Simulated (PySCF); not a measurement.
# CH5As (SMILES [H][As]([H])C): levels of theory compared

Wanted: a comparison of 4 runs (MP2/ANO-RCC-MB, MP2/ANO-RCC-VDZ, MP2/ANO-RCC-VDZP, MP2/ANO-RCC-VTZP) of CH5As. The job is set up through a Python script.

The results are computed with PySCF 2.14.0.

### 1 Starting point

The species is CH5As (7 atoms), meant as a singlet with charge 0. As SMILES, `[H][As]([H])C`. The shape comes from GFN2-xTB, which is rough for such elements, and wasn't checked as a minimum.

Bond lengths: As1–C4 1.974 Å, As1–H2 1.502 Å, As1–H3 1.502 Å, C4–H5 1.090 Å, C4–H6 1.088 Å, C4–H7 1.090 Å. Angles: As1–C4–H5 109.4°, As1–C4–H6 112.2°, As1–C4–H7 109.4°, H2–As1–C4 94.6°, H3–As1–C4 94.7°, H5–C4–H6 108.9°, H5–C4–H7 107.9°, H6–C4–H7 108.9°, H2–As1–H3 89.1°.

### 2 A single-point energy at MP2/ANO-RCC-MB (sfX2C) (run 1)

File geometry.xyz:

```xyz
7
CH5As
As     0.470100     0.789770     0.905630
H      1.694920     0.846210     0.038200
H     -0.135210     1.890010     0.080990
C     -0.382110    -0.666070    -0.119610
H      0.107030    -1.610710     0.117350
H     -0.325250    -0.500170    -1.193270
H     -1.429490    -0.749050     0.170720
```

File run.py:

```python
# AsH2Me
from pyscf import gto, mp

mol = gto.Mole()
mol.atom = 'geometry.xyz'
mol.verbose = 4
mol.charge = 0
mol.basis = 'ano-rcc-mb'
mol.max_memory = 1860
mol.build()

mf = mol.RHF()
mf = mf.sfx2c1e()
mf.conv_tol = 1e-10
mf.kernel()
if not mf.converged:
    mf = mf.newton().run(mf.mo_coeff, mf.mo_occ)

pt = mp.MP2(mf, frozen=10).run()
energy = pt.e_tot
print('E(%s) = %.9f' % ('MP2', energy))
```

Run with:

```console
$ OMP_NUM_THREADS=1 python run.py
```

The program printed:

```text
PySCF version 2.14.0

[... 61 lines left out ...]
converged SCF energy = -2299.68710858669
[... 1 line left out ...]
******** <class 'pyscf.mp.mp2.RMP2'> ********
nocc = 12, nmo = 18
frozen orbitals 10
E(RMP2) = -2299.77439164637  E_corr = -0.0872830596806402
E(SCS-RMP2) = -2299.78575660624  E_corr = -0.0986480195521667
E_corr(same-spin) = -0.00702882930530944
E_corr(oppo-spin) = -0.0802542303753308
E(MP2) = -2299.774391646
```

Run time: 3.6 s. Hardware: 1 thread of Arm Neoverse V1, shared host; peak memory 0.14 GiB.

### 3 A single-point energy at MP2/ANO-RCC-VDZ (sfX2C) (run 2)

File job.py:

```python
from pyscf import gto, mp

system = gto.M(
    atom='''
As     0.470100     0.789770     0.905630
H      1.694920     0.846210     0.038200
H     -0.135210     1.890010     0.080990
C     -0.382110    -0.666070    -0.119610
H      0.107030    -1.610710     0.117350
H     -0.325250    -0.500170    -1.193270
H     -1.429490    -0.749050     0.170720
''',
    charge=0,
    max_memory=1860,
    verbose=3,
    basis='ano-rcc-vdz',
)

mf = system.RHF()
mf = mf.sfx2c1e()
mf.conv_tol = 1e-10
mf.kernel()
if not mf.converged:
    mf = mf.newton().run(mf.mo_coeff, mf.mo_occ)

pt = mp.MP2(mf, frozen=10).run()
e_final = pt.e_tot
print('Final energy', e_final)
```

Run with:

```console
$ OMP_NUM_THREADS=1 python job.py
```

The program printed:

```text
converged SCF energy = -2299.76454072957
E(RMP2) = -2299.91226098326  E_corr = -0.147720253691632
E(SCS-RMP2) = -2299.91980279355  E_corr = -0.15526206398158
Final energy -2299.912260983259
```

Wall time 3.9 s (1 thread of Arm Neoverse V1, shared host); peak memory 0.14 GiB.

Run 3 isn't shown in full; the table further down has it.

### 4 A single-point energy at MP2/ANO-RCC-VTZP (sfX2C) (run 4)

File input.xyz:

```xyz
7

As     0.470100     0.789770     0.905630
H      1.694920     0.846210     0.038200
H     -0.135210     1.890010     0.080990
C     -0.382110    -0.666070    -0.119610
H      0.107030    -1.610710     0.117350
H     -0.325250    -0.500170    -1.193270
H     -1.429490    -0.749050     0.170720
```

File job.py:

```python
# AsH2Me
from pyscf import gto, scf, mp

molecule = gto.M(
    atom='input.xyz',
    verbose=3,
    max_memory=1860,
    basis='ano-rcc-vtzp',
)

mf = scf.RHF(molecule)
mf = mf.x2c()
mf.conv_tol = 1e-10
mf.kernel()
if not mf.converged:
    mf = mf.newton().run(mf.mo_coeff, mf.mo_occ)

pt = mp.MP2(mf, frozen=10).run()
e_tot = pt.e_tot
print('E = %.10f Eh' % e_tot)
```

Run with:

```console
$ OMP_NUM_THREADS=1 python job.py
```

The program printed:

```text
converged SCF energy = -2299.83425397497
E(RMP2) = -2300.23673849378  E_corr = -0.402484518819143
E(SCS-RMP2) = -2300.23653430872  E_corr = -0.402280333758744
E = -2300.2367384938 Eh
```

Wall time 40 s (1 thread of Arm Neoverse V1, shared host); peak memory 0.65 GiB.

### 5 The series

| run | level | energy (Eh) | dipole moment (D) of the reference | HOMO energy (eV) | LUMO energy (eV) | wall time |
| --- | --- | --- | --- | --- | --- | --- |
| 1 | MP2/ANO-RCC-MB (sfX2C) | -2299.774392 | 1.20 | -10.91 | 5.67 | 3.6 s |
| 2 | MP2/ANO-RCC-VDZ (sfX2C) | -2299.912261 | 1.00 | -9.99 | 2.05 | 3.9 s |
| 3 | MP2/ANO-RCC-VDZP (sfX2C) | -2300.120093 | 0.90 | -9.87 | 2.06 | 9 s |
| 4 | MP2/ANO-RCC-VTZP (sfX2C) | -2300.236738 | 0.91 | -9.88 | 1.33 | 40 s |

Convergence of the dipole moment (Hartree–Fock density) of singlet CH5As with the basis set, against the last point:

| basis set | from the last (D) | wall time |
| --- | --- | --- |
| ANO-RCC-MB | +0.2925 | 3.6 s |
| ANO-RCC-VDZ | +0.0891 | 3.9 s |
| ANO-RCC-VDZP | -0.0093 | 9 s |
| ANO-RCC-VTZP | +0.0000 | 40 s |

Convergence of the HOMO energy (Hartree–Fock orbitals) of singlet CH5As with the basis set, against the last point:

| basis set | from the last (eV) | wall time |
| --- | --- | --- |
| ANO-RCC-MB | -1.0261 | 3.6 s |
| ANO-RCC-VDZ | -0.1096 | 3.9 s |
| ANO-RCC-VDZP | +0.0176 | 9 s |
| ANO-RCC-VTZP | +0.0000 | 40 s |

### 6 What came out

```
                                           quantity           value
                                run 4: total energy  -2300.23674 Eh
        run 4: dipole moment (Hartree–Fock density)          0.91 D
         run 4: HOMO energy (Hartree–Fock orbitals)        -9.88 eV
         run 4: LUMO energy (Hartree–Fock orbitals)         1.33 eV
       run 4: HOMO–LUMO gap (Hartree–Fock orbitals)        11.22 eV
run 4: correlation energy (10 core orbitals frozen)      -402.5 mEh
```

What this shows: For the dipole moment (Hartree–Fock density) of singlet CH5As to stay within 0.05 D of the last point, ANO-RCC-VDZP is the first point of the series from which all later ones do (9 s against 40 s). For the dipole moment (Hartree–Fock density) of singlet CH5As to stay within 0.01 D of the last point, ANO-RCC-VDZP is the first point of the series from which all later ones do (9 s against 40 s). For the HOMO energy (Hartree–Fock orbitals) of singlet CH5As to stay within 0.1 eV of the last point, ANO-RCC-VDZP is the first point of the series from which all later ones do (9 s against 40 s). For the HOMO energy (Hartree–Fock orbitals) of singlet CH5As to stay within 0.02 eV of the last point, ANO-RCC-VDZP is the first point of the series from which all later ones do (9 s against 40 s). In run 1 the basis is minimal, so the values are rough. All runs together took 56 s, the longest 40 s.
